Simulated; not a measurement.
# Zr3TiTe: one candidate of a structure search, part 2 of 3

Where does this trial cell of Zr3TiTe go when cell and atoms are let free?

DFT PBE, scalar-relativistic, plane waves, PAW. The steps go on from the part before.

## Step 3: A loose first relaxation

File input.yaml:

```yaml
crystal:
  lattice:
    - [4.66690448, 0.0, 0.0]
    - [-2.33345224, 4.04165783, 0.0]
    - [0.0, 0.0, 6.46781742]
  atoms:
    - { symbol: Zr, position: [0.5, 0.0, 0.0] }
    - { symbol: Zr, position: [0.0, 0.5, 0.0] }
    - { symbol: Zr, position: [0.5, 0.5, 0.0] }
    - { symbol: Ti, position: [0.0, 0.0, 0.0] }
    - { symbol: Te, position: [0.0, 0.0, 0.5] }
basis:
  ecutwfc: 420
kpoints:
  mp_grid: { grid: [6, 6, 4] }
hamiltonian:
  xc: pbe
scf:
  occupations: { method: gaussian, width: 0.1 }
  lower_state_search: "off"
output:
  forces: true
  stress: true
  eigenvalues: true
relax:
  adjacent_minimum: "off"
  f_tol: 0.04
  max_steps: 70
  cell: { stress_tol: 0.4 }
```

Started as:

```console
dft run input.yaml --threads 1 --pin off --max-ram 2560MiB --backend cpu --events-out ev --progress --plain --runs-dir out
```

Standard output:

```text
Warning: RAYON_NUM_THREADS=1 ignored (pool sized by the plan → 1); use --threads N
Engine: dft, x86_64-unknown-linux-gnu
Pseudopotentials: kind: paw
Pseudopotential: Zr, paw, valence charge 12, recommended cutoff 420 eV (normal), Zr.paw
Pseudopotential: Ti, paw, valence charge 12, recommended cutoff 420 eV (normal), Ti.paw
Pseudopotential: Te, paw, valence charge 16, recommended cutoff 420 eV (normal), Te.paw
Functional definition: PBE
  parameter kappa = 0.804
  parameter beta = 0.06672455060314922
  exchange = pbe_x(kappa = kappa, mu = beta*pi^2/3)
  correlation = pbe_c(beta = beta)
Crystal: 5 atoms, lattice volume = 121.996 Å³
Basis set: ecut = 420 eV, 2379 PW (Γ), exchange–correlation on 64×64×90 points (8 copies of the dense FFT grid, shifted against one another)
Bands: 39, of which v1, the nominal top of the filled ones, is band 32 counted from 1 (31 counted from 0)
Symmetry: 24 space group operations
Space group: P6/mmm (ITA 191), of the structure as read, at distance tolerance 5.0e-5 Å
k-points: 21 of 144
Non-local potential: Zr, projectors of the file, l = 0: 3, l = 1: 2, l = 2: 2, l = 3: 2
Non-local potential: Ti, projectors of the file, l = 0: 3, l = 1: 2, l = 2: 3, l = 3: 1
Non-local potential: Te, projectors of the file, l = 0: 2, l = 1: 2, l = 2: 2, l = 3: 2
PAW form: soft (Blöchl's): semilocal exchange-correlation on the pseudo side does not see the compensation charge
PAW one-centre angular grid: Zr, 590 points (default); XC on 64 Gauss nodes
PAW one-centre angular grid: Ti, 590 points (default); XC on 64 Gauss nodes
PAW one-centre angular grid: Te, 590 points (default); XC on 64 Gauss nodes
Initial density: superposition of atomic densities (neutral atoms: chi_scale 0, normalization atom), corrected by the library's trained network
Initial wavefunctions: pseudopotential atomic-orbital guess
Functional: x = pbe(κ = 0.804, μ = 0.2195149727645171), c = pbe(β = 0.06672455060314922)
SCF iter   1: F=—  HF=-22017.659227 eV  |F-HF|=—  |Δ(HF+E_count)|=         —  Δρ=1.90e-2  dr2=1.10e0  ethr=1.77e-3  ⟨swp⟩=6.4  Hψ=3394  notcnv=0
preconditioner: auto → LDOS  [insulator: Δε(μ)=0.128 eV  Ē_g=4.705 eV  σ=0.100 eV  W_gap=0.63  n_scr=22 (ndim 8)  ℏωp=15.8 eV  f_vac=0.088  D(μ)=1.88/eV (n_scr^D=8)  ε∞_Penn≈12.2  β→1.0]
SCF iter   2: F=—  HF=-22017.869635 eV  |F-HF|=—  |Δ(HF+E_count)|=   2.10e-1  Δρ=3.14e-2  dr2=5.73e0  ethr=1.71e-3  ⟨swp⟩=3.0  Hψ=1598  notcnv=0  defer=29  recentre
SCF iter   3: F=—  HF=-22017.479070 eV  |F-HF|=—  |Δ(HF+E_count)|=   3.91e-1  Δρ=9.71e-3  dr2=4.26e-1  ethr=1.71e-3  ⟨swp⟩=3.0  Hψ=1416  notcnv=0  defer=29
SCF iter   4: F=—  HF=-22017.416424 eV  |F-HF|=—  |Δ(HF+E_count)|=   6.26e-2  Δρ=3.08e-3  dr2=6.23e-2  ethr=6.66e-4  ⟨swp⟩=2.0  Hψ=979  notcnv=0  defer=31
SCF iter   5: F=—  HF=-22017.410457 eV  |F-HF|=—  |Δ(HF+E_count)|=   5.97e-3  Δρ=1.11e-3  dr2=8.65e-3  ethr=9.73e-5  ⟨swp⟩=1.2  Hψ=883  notcnv=0  defer=29
SCF iter   6: F=—  HF=-22017.409828 eV  |F-HF|=—  |Δ(HF+E_count)|=   6.29e-4  Δρ=4.04e-4  dr2=7.41e-4  ethr=1.35e-5  ⟨swp⟩=2.0  Hψ=895  notcnv=0  defer=29
SCF iter   7: F=—  HF=-22017.409800 eV  |F-HF|=—  |Δ(HF+E_count)|=   2.87e-5  Δρ=2.32e-4  dr2=2.81e-4  ethr=1.16e-6  ⟨swp⟩=1.1  Hψ=794  notcnv=0  defer=29
SCF iter   8: F=—  HF=-22017.409774 eV  |F-HF|=—  |Δ(HF+E_count)|=   2.54e-5  Δρ=3.20e-5  dr2=4.27e-6  ethr=4.39e-7  ⟨swp⟩=1.1  Hψ=793  notcnv=0  defer=29
SCF iter   9: F=—  HF=-22017.409780 eV  |F-HF|=—  |Δ(HF+E_count)|=   5.72e-6  Δρ=6.17e-6  dr2=4.35e-8  ethr=1.56e-10  ⟨swp⟩=10.1  Hψ=3831  notcnv=0
SCF iter  10: F=-22017.409780 eV  HF=-22017.409780 eV  |F-HF|=1.87e-9  |Δ(HF+E_count)|=   8.67e-9  Δρ=2.27e-6  dr2=4.37e-9  ethr=6.79e-11  ⟨swp⟩=2.0  Hψ=2820  notcnv=0
SCF 1 converged in 10 iterations: F = -22017.409780 eV  dr2 = 4.37e-9
relax step   1: F+E_penalty+E_count = -22017.40977983 eV  Δ(F+E_penalty+E_count) = +0.000e0 eV  max|allowed force component| = 1.288e-28 eV/Å  Δτ_max = 0.0000 Å  P = +38.080 GPa  Ω = 121.996 Å³  (10 SCF iters, dr2 threshold 1.00e-7 eV, accepted)
Crystal: 5 atoms, lattice volume = 132.161 Å³
Basis set: ecut = 420 eV, 2631 PW (Γ), exchange–correlation on 64×64×90 points (8 copies of the dense FFT grid, shifted against one another)
Initial density: handed on by an earlier stage of this run
Initial wavefunctions: those handed on with the density
SCF iter   1: F=—  HF=-22021.819206 eV  |F-HF|=—  |Δ(HF+E_count)|=         —  Δρ=1.95e-2  dr2=2.17e0  ethr=3.10e-3  ⟨swp⟩=9.1  Hψ=3204  notcnv=0
preconditioner: auto → LDOS  [insulator: Δε(μ)=0.111 eV  Ē_g=4.461 eV  σ=0.100 eV  W_gap=0.57  n_scr=22 (ndim 8)  ℏωp=15.2 eV  f_vac=0.094  D(μ)=2.93/eV (n_scr^D=22)  ε∞_Penn≈12.5  β→1.0]
SCF iter   2: F=—  HF=-22021.543524 eV  |F-HF|=—  |Δ(HF+E_count)|=   2.76e-1  Δρ=1.50e-2  dr2=6.26e-1  ethr=3.10e-3  ⟨swp⟩=2.4  Hψ=1208  notcnv=0  defer=31
SCF iter   3: F=—  HF=-22021.466189 eV  |F-HF|=—  |Δ(HF+E_count)|=   7.73e-2  Δρ=5.47e-3  dr2=6.44e-2  ethr=9.78e-4  ⟨swp⟩=2.4  Hψ=1206  notcnv=0  defer=32
SCF iter   4: F=—  HF=-22021.459828 eV  |F-HF|=—  |Δ(HF+E_count)|=   6.36e-3  Δρ=1.18e-3  dr2=2.31e-3  ethr=1.01e-4  ⟨swp⟩=2.0  Hψ=1063  notcnv=0  defer=32
SCF iter   5: F=—  HF=-22021.459960 eV  |F-HF|=—  |Δ(HF+E_count)|=   1.32e-4  Δρ=3.14e-4  dr2=1.78e-4  ethr=3.61e-6  ⟨swp⟩=2.0  Hψ=990  notcnv=0  defer=32
SCF iter   6: F=—  HF=-22021.459956 eV  |F-HF|=—  |Δ(HF+E_count)|=   4.00e-6  Δρ=7.81e-5  dr2=9.84e-6  ethr=2.78e-7  ⟨swp⟩=2.0  Hψ=962  notcnv=0  defer=32
SCF iter   7: F=-22021.459957 eV  HF=-22021.459957 eV  |F-HF|=1.32e-7  |Δ(HF+E_count)|=   1.22e-6  Δρ=1.75e-5  dr2=3.44e-7  ethr=7.81e-10  ⟨swp⟩=9.7  Hψ=3929  notcnv=0
SCF 2 converged in 7 iterations: F = -22021.459957 eV  dr2 = 3.44e-7
relax step   2: F+E_penalty+E_count = -22021.45995719 eV  Δ(F+E_penalty+E_count) = -4.050e0 eV  max|allowed force component| = 4.796e-29 eV/Å  Δτ_max = 0.0000 Å  P = +22.644 GPa  Ω = 132.161 Å³  energy of the carried Pulay correction = -4.676e-3 eV  (7 SCF iters, dr2 threshold 5.00e-7 eV, accepted)
Crystal: 5 atoms, lattice volume = 140.228 Å³
Basis set: ecut = 420 eV, 2775 PW (Γ), exchange–correlation on 64×64×90 points (8 copies of the dense FFT grid, shifted against one another)
iter 1 solved again at ethr=1.42e-3 eV; its pass at ethr=3.10e-3 eV (dr2=9.09e-1 eV) is discarded
SCF iter   1: F=—  HF=-22024.392072 eV  |F-HF|=—  |Δ(HF+E_count)|=         —  Δρ=1.39e-2  dr2=9.11e-1  ethr=1.42e-3  ⟨swp⟩=1.0  Hψ=4476  notcnv=0
preconditioner: auto → LDOS  [metal: Δε(μ)=0.078 eV  Ē_g=4.195 eV  σ=0.100 eV  W_gap=0.41  n_scr=22 (ndim 8)  ℏωp=14.7 eV  f_vac=0.095  D(μ)=4.00/eV (n_scr^D=22)  β→1.0]
SCF iter   2: F=—  HF=-22024.237397 eV  |F-HF|=—  |Δ(HF+E_count)|=   1.55e-1  Δρ=3.97e-3  dr2=2.90e-2  ethr=1.42e-3  ⟨swp⟩=2.8  Hψ=1270  notcnv=0  defer=1
SCF iter   3: F=—  HF=-22024.236938 eV  |F-HF|=—  |Δ(HF+E_count)|=   4.59e-4  Δρ=1.09e-3  dr2=2.40e-3  ethr=4.53e-5  ⟨swp⟩=2.4  Hψ=1474  notcnv=0  defer=15
SCF iter   4: F=—  HF=-22024.236905 eV  |F-HF|=—  |Δ(HF+E_count)|=   3.28e-5  Δρ=5.20e-4  dr2=7.86e-4  ethr=3.76e-6  ⟨swp⟩=2.1  Hψ=1340  notcnv=0  defer=15
SCF iter   5: F=—  HF=-22024.236871 eV  |F-HF|=—  |Δ(HF+E_count)|=   3.41e-5  Δρ=3.02e-4  dr2=1.50e-4  ethr=1.23e-6  ⟨swp⟩=2.0  Hψ=959  notcnv=0  defer=15
SCF iter   6: F=—  HF=-22024.236747 eV  |F-HF|=—  |Δ(HF+E_count)|=   1.24e-4  Δρ=6.29e-5  dr2=7.51e-6  ethr=2.35e-7  ⟨swp⟩=2.0  Hψ=977  notcnv=0  defer=15
SCF iter   7: F=—  HF=-22024.236746 eV  |F-HF|=—  |Δ(HF+E_count)|=   7.99e-7  Δρ=1.60e-5  dr2=5.41e-7  ethr=1.17e-8  ⟨swp⟩=2.0  Hψ=1241  notcnv=0  defer=15
SCF iter   8: F=-22024.236746 eV  HF=-22024.236747 eV  |F-HF|=1.49e-8  |Δ(HF+E_count)|=   5.60e-8  Δρ=4.08e-6  dr2=2.82e-8  ethr=7.81e-10  ⟨swp⟩=8.6  Hψ=3568  notcnv=0
the search or the solves at the SCF's close seem to have found levels that the self-consistency loop had missed (the run counts 1). By its estimate they hold under 1e-12 electrons; where the run keeps them, the occupations were computed again with them
SCF 3 converged in 8 iterations: F = -22024.236746 eV  dr2 = 2.82e-8
relax step   3: F+E_penalty+E_count = -22024.23674649 eV  Δ(F+E_penalty+E_count) = -2.777e0 eV  max|allowed force component| = 1.052e-29 eV/Å  Δτ_max = 0.0000 Å  P = +12.666 GPa  Ω = 140.228 Å³  energy of the carried Pulay correction = -8.574e-3 eV  (8 SCF iters, dr2 threshold 5.00e-7 eV, accepted)
[... from here on, the SCF cycles and remarks between the steps are left out ...]
relax step   4: F+E_penalty+E_count = -22026.06402344 eV  Δ(F+E_penalty+E_count) = -1.827e0 eV  max|allowed force component| = 1.378e-29 eV/Å  Δτ_max = 0.0000 Å  P = +6.409 GPa  Ω = 144.490 Å³  energy of the carried Pulay correction = -1.126e-2 eV  (7 SCF iters, dr2 threshold 5.00e-7 eV, accepted)
relax step   5: F+E_penalty+E_count = -22026.95396259 eV  Δ(F+E_penalty+E_count) = -8.899e-1 eV  max|allowed force component| = 7.310e-30 eV/Å  Δτ_max = 0.0000 Å  P = +3.126 GPa  Ω = 144.914 Å³  energy of the carried Pulay correction = -1.250e-2 eV  (7 SCF iters, dr2 threshold 5.00e-7 eV, accepted)
relax step   6: F+E_penalty+E_count = -22027.31592928 eV  Δ(F+E_penalty+E_count) = -3.620e-1 eV  max|allowed force component| = 1.094e-29 eV/Å  Δτ_max = 0.0000 Å  P = +1.905 GPa  Ω = 142.893 Å³  energy of the carried Pulay correction = -1.281e-2 eV  (7 SCF iters, dr2 threshold 5.00e-7 eV, accepted)
relax step   7: F+E_penalty+E_count = -22027.33074259 eV  Δ(F+E_penalty+E_count) = -1.481e-2 eV  max|allowed force component| = 6.637e-29 eV/Å  Δτ_max = 0.0000 Å  P = -1.706 GPa  Ω = 149.491 Å³  energy of the carried Pulay correction = -1.540e-2 eV  (7 SCF iters, dr2 threshold 5.00e-7 eV, accepted)
relax step   8: F+E_penalty+E_count = -22027.35268940 eV  Δ(F+E_penalty+E_count) = -2.195e-2 eV  max|allowed force component| = 4.355e-29 eV/Å  Δτ_max = 0.0000 Å  P = +0.076 GPa  Ω = 145.624 Å³  energy of the carried Pulay correction = -1.405e-2 eV  (6 SCF iters, dr2 threshold 5.00e-7 eV, accepted)
relax step   9: F+E_penalty+E_count = -22027.52058849 eV  Δ(F+E_penalty+E_count) = -1.679e-1 eV  max|allowed force component| = 2.693e-29 eV/Å  Δτ_max = 0.0000 Å  P = +1.706 GPa  Ω = 145.624 Å³  stress off target by 2.35e0 GPa  SCF on the basis re-selected at this cell (its energy is not comparable with the rows above)  (7 SCF iters)
relax step  10: F+E_penalty+E_count = -22027.54896518 eV  Δ(F+E_penalty+E_count) = -2.838e-2 eV  max|allowed force component| = 7.547e-30 eV/Å  Δτ_max = 0.0000 Å  P = +0.379 GPa  Ω = 148.984 Å³  energy of the carried Pulay correction = -4.188e-4 eV  (6 SCF iters, dr2 threshold 5.00e-7 eV, accepted)
relax step  11: F+E_penalty+E_count = -22027.55032321 eV  Δ(F+E_penalty+E_count) = -1.358e-3 eV  max|allowed force component| = 5.259e-30 eV/Å  Δτ_max = 0.0000 Å  P = +0.029 GPa  Ω = 149.956 Å³  energy of the carried Pulay correction = -5.512e-4 eV  (6 SCF iters, dr2 threshold 5.00e-7 eV, accepted)
iter 1 solved again at ethr=3.73e-7 eV; its pass at ethr=3.10e-3 eV (dr2=2.39e-4 eV) is discarded
SCF iter   1: F=—  HF=-22027.550161 eV  |F-HF|=—  |Δ(HF+E_count)|=         —  Δρ=1.54e-4  dr2=1.20e-6  ethr=3.73e-7  ⟨swp⟩=3.7  Hψ=5470  notcnv=0
preconditioner: auto → LDOS  [metal: Δε(μ)=0.020 eV  Ē_g=3.858 eV  σ=0.100 eV  W_gap=0.12  n_scr=26 (ndim 8)  ℏωp=14.2 eV  f_vac=0.056  D(μ)=6.25/eV (n_scr^D=58)  β→1.0]
SCF iter   2: F=—  HF=-22027.550814 eV  |F-HF|=—  |Δ(HF+E_count)|=   6.53e-4  Δρ=9.48e-6  dr2=3.14e-7  ethr=1.88e-9  ⟨swp⟩=2.3  Hψ=1498  notcnv=0
SCF iter   3: F=—  HF=-22027.550814 eV  |F-HF|=—  |Δ(HF+E_count)|=   1.92e-7  Δρ=3.95e-6  dr2=3.60e-8  ethr=4.91e-10  ⟨swp⟩=2.0  Hψ=1404  notcnv=0
SCF iter   4: F=—  HF=-22027.550814 eV  |F-HF|=—  |Δ(HF+E_count)|=   1.36e-7  Δρ=1.64e-6  dr2=9.96e-9  ethr=5.63e-11  ⟨swp⟩=2.0  Hψ=1418  notcnv=0
SCF iter   5: F=-22027.550814 eV  HF=-22027.550814 eV  |F-HF|=1.80e-9  |Δ(HF+E_count)|=  8.51e-10  Δρ=9.35e-7  dr2=2.32e-9  ethr=5.00e-12  ⟨swp⟩=6.5  Hψ=2960  notcnv=0
SCF 12 converged in 5 iterations: F = -22027.550814 eV  dr2 = 2.32e-9
relax step  12: F+E_penalty+E_count = -22027.55081408 eV  Δ(F+E_penalty+E_count) = -4.909e-4 eV  max|allowed force component| = 2.714e-29 eV/Å  Δτ_max = 0.0000 Å  P = +0.025 GPa  Ω = 149.956 Å³  stress off target by 3.04e-2 GPa  SCF on the basis re-selected at this cell (its energy is not comparable with the rows above)  (5 SCF iters)
basis re-selected at this cell: Δ(F+E_penalty+E_count) = -4.909e-4 eV, ΔP = -0.005 GPa vs the last step (what re-selecting the basis moved, of the pressure what is left beyond the Pulay correction that the steps carried, after the strain that the cell walked since its last selection, with what the two solves' SCF thresholds leave and, on support functions, any second-order correction that the steps lacked; it is no measure of the basis error at this ecutwfc). This SCF's stress stands 3.04e-2 GPa from its target on what of the cell is left free (relax.cell.stress_tol is 4.00e-1 GPa) and its largest allowed force component is 2.71e-29 eV/Å (relax.f_tol is 4.00e-2 eV/Å): within both
SCF converged after 5 iterations
Free energy (F): -22027.550814 eV
Harris-Foulkes:  -22027.550814 eV  (|F-HF|=1.80e-9)
Internal energy: -22027.519550 eV  (E = F + TS)
E sigma→0 (E₀):  -22027.535182 eV
Entropy (-TS):   -0.031264 eV (-6.253 meV/atom)
Fermi energy:    9.626795 eV
--- Per-component energies (eV) ---
  E_band       = -910.492990
  E_kinetic    = 1454.585484
  E_local      = -5683.293812  (includes V_loc(G=0)·N_el)
  E_nonlocal   = -54.000026
  E_hartree    = 2482.258127
  E_xc         = -703.946278
  E_vxc        = -795.372383  (∫ρ·V_xc dr)
  E_paw        = -14575.453652  (= ΣΔE_a)
  E_vpaw       = -796.931014  (= ΣTr[D̂ρ^β])
  E_aug_tail   = 0.000013  (compensation charges beyond the density's cutoff)
  E_ewald      = -4947.669407
  E_smearing   = -0.031264  (= −TS)
  E_closure    = 0.000000  (closes the sum)
  Σ components = -22027.550814   (vs F -22027.550814, Δ=0.00e0)
--- Forces (eV/Å), atoms counted from 1 ---
  atom   1  Zr     0.00000000    -0.00000000     0.00000000
  atom   2  Zr     0.00000000     0.00000000     0.00000000
  atom   3  Zr    -0.00000000    -0.00000000     0.00000000
  atom   4  Ti     0.00000000     0.00000000     0.00000000
  atom   5  Te    -0.00000000     0.00000000     0.00000000
  max |Σ_I F_I| component: 3.26e-29 eV/Å
--- Stress (GPa, compression-positive) ---
        0.030392       0.000000       0.000000
        0.000000       0.030392       0.000000
        0.000000       0.000000       0.012847
  P = ⅓ Tr σ = 0.0245 GPa (0.245 kbar)
--- Band table (eV; the first three rows and the last of 21) ---
  k-point 0: bands = ["-46.8649", "-39.3828", "-39.1611", "-39.1611", "-27.8584", "-27.8584", "-27.8282", "-27.7969", "-27.7969", "-23.2306", "-23.2306", "-23.2126", "-18.1745", "-17.6328", "-17.6328", "-17.6120", "-17.3955", "-17.3955", "-16.8637", "-16.5844", "-16.5844", "-2.1136", "5.7652", "6.5530", "6.8030", "7.0081", "7.0081", "7.1730", "7.1730", "8.1513", "8.1550", "8.1550", "8.7296", "10.7536", "10.7536", "10.8462", "10.8462", "11.8012", "12.0839"]
  k-point 1: bands = ["-46.8647", "-39.3828", "-39.1611", "-39.1611", "-27.8584", "-27.8584", "-27.8386", "-27.7973", "-27.7973", "-23.2298", "-23.2298", "-23.1985", "-18.1744", "-17.6327", "-17.6327", "-17.6133", "-17.3962", "-17.3962", "-16.8636", "-16.5844", "-16.5844", "-1.9347", "4.8927", "6.3423", "6.3892", "6.3892", "7.1967", "7.1967", "7.1989", "7.9954", "9.0576", "9.3165", "9.3165", "10.7601", "10.7601", "11.2274", "11.2274", "11.8162", "12.0257"]
  k-point 2: bands = ["-46.8644", "-39.3827", "-39.1611", "-39.1611", "-27.8584", "-27.8584", "-27.8490", "-27.7976", "-27.7976", "-23.2290", "-23.2290", "-23.1846", "-18.1743", "-17.6325", "-17.6325", "-17.6146", "-17.3969", "-17.3969", "-16.8636", "-16.5844", "-16.5844", "-1.7323", "4.1449", "6.0536", "6.0536", "6.4038", "7.2199", "7.2199", "7.2991", "7.8584", "9.9581", "10.3261", "10.7570", "10.7570", "10.7620", "10.7620", "11.8343", "11.8343", "11.9484"]
  k-point 20: bands = ["-46.8642", "-39.2742", "-39.2742", "-39.1611", "-27.8584", "-27.8584", "-27.8490", "-27.7976", "-27.7976", "-23.2118", "-23.2118", "-23.1842", "-17.5993", "-17.5993", "-17.5077", "-17.5077", "-17.5026", "-17.3973", "-17.0844", "-17.0844", "-16.7836", "-1.7228", "4.8206", "6.1234", "6.1234", "7.9927", "7.9927", "8.8617", "9.0267", "9.0267", "9.0948", "9.0948", "9.1587", "9.7176", "9.8440", "9.8440", "10.7441", "10.7441", "11.3088"]
--- Relaxed structure (10 steps of the walk, 10 accepted, 2 SCFs on fresh bases) ---
  F+E_penalty+E_count = -22027.55081408 eV   max|allowed force component| = 2.714e-29 eV/Å   (the final SCF, on the basis selected at the relaxed cell)
  cell:  # Å, volume = 149.9561 Å³
    - [5.784077527771195, 7.113302238897336e-33, -3.533908276471577e-33]
    - [-2.8920387638855973, 5.0091580765085455, 1.3484304675255707e-33]
    - [4.604589687702397e-34, -6.697585000294397e-34, 5.1756530959836144]
  atoms:
    - { symbol: Zr, position: [0.49999999999999994, -2.9664597901169695e-35, 1.6618775153858363e-36] }
    - { symbol: Zr, position: [-1.7520871798775452e-69, 0.49999999999999994, 7.102115226148851e-36] }
    - { symbol: Zr, position: [0.49999999999999994, 0.49999999999999994, -1.268871835238185e-35] }
    - { symbol: Ti, position: [8.529705782977657e-35, 1.0169478343446375e-35, 5.762047763319484e-36] }
    - { symbol: Te, position: [-9.817581904641453e-35, 5.391871068001775e-36, 0.5] }
```

Wall time 3 min (1 thread of AMD EPYC (Zen 3), shared host); peak memory 0.51 GiB.

Relaxation path:

| step | E - E(step 1) (eV/cell) | largest force component (eV/Å) | pressure (GPa) | volume (Å³) |
| --- | --- | --- | --- | --- |
| 1 | 0.0000 | 0.0000 | 38.08 | 122.00 |
| 2 | -4.0502 | 0.0000 | 22.64 | 132.16 |
| 3 | -6.8270 | 0.0000 | 12.67 | 140.23 |
| 4 | -8.6542 | 0.0000 | 6.41 | 144.49 |
| 5 | -9.5442 | 0.0000 | 3.13 | 144.91 |
| 6 | -9.9061 | 0.0000 | 1.90 | 142.89 |
| 7 | -9.9210 | 0.0000 | -1.71 | 149.49 |
| 8 | -9.9429 | 0.0000 | 0.08 | 145.62 |
| 9 | -10.1108 | 0.0000 | 1.71 | 145.62 |
| 10 | -10.1392 | 0.0000 | 0.38 | 148.98 |
| 11 | -10.1405 | 0.0000 | 0.03 | 149.96 |
| 12 | -10.1410 | 0.0000 | 0.02 | 149.96 |

Step 1 is the start. Steps 9, 12 each repeat the geometry before them on a plane-wave basis chosen anew, so the energy can jump there without any move.

|  | before | after | change |
| --- | --- | --- | --- |
| a (Å) | 4.667 | 5.784 | +23.9 % |
| b (Å) | 4.667 | 5.784 | +23.9 % |
| c (Å) | 6.468 | 5.176 | -20.0 % |
| volume (Å³/atom) | 24.40 | 29.99 | +22.9 % |
| shortest distance (Å) | 2.333 | 2.588 | +10.9 % |
| space group (0.01 Å) | P6/mmm | P6/mmm | same |

The run keeps the 24 symmetry operations of the start, so it could not have lowered the symmetry.

[end of part 2 of 3]
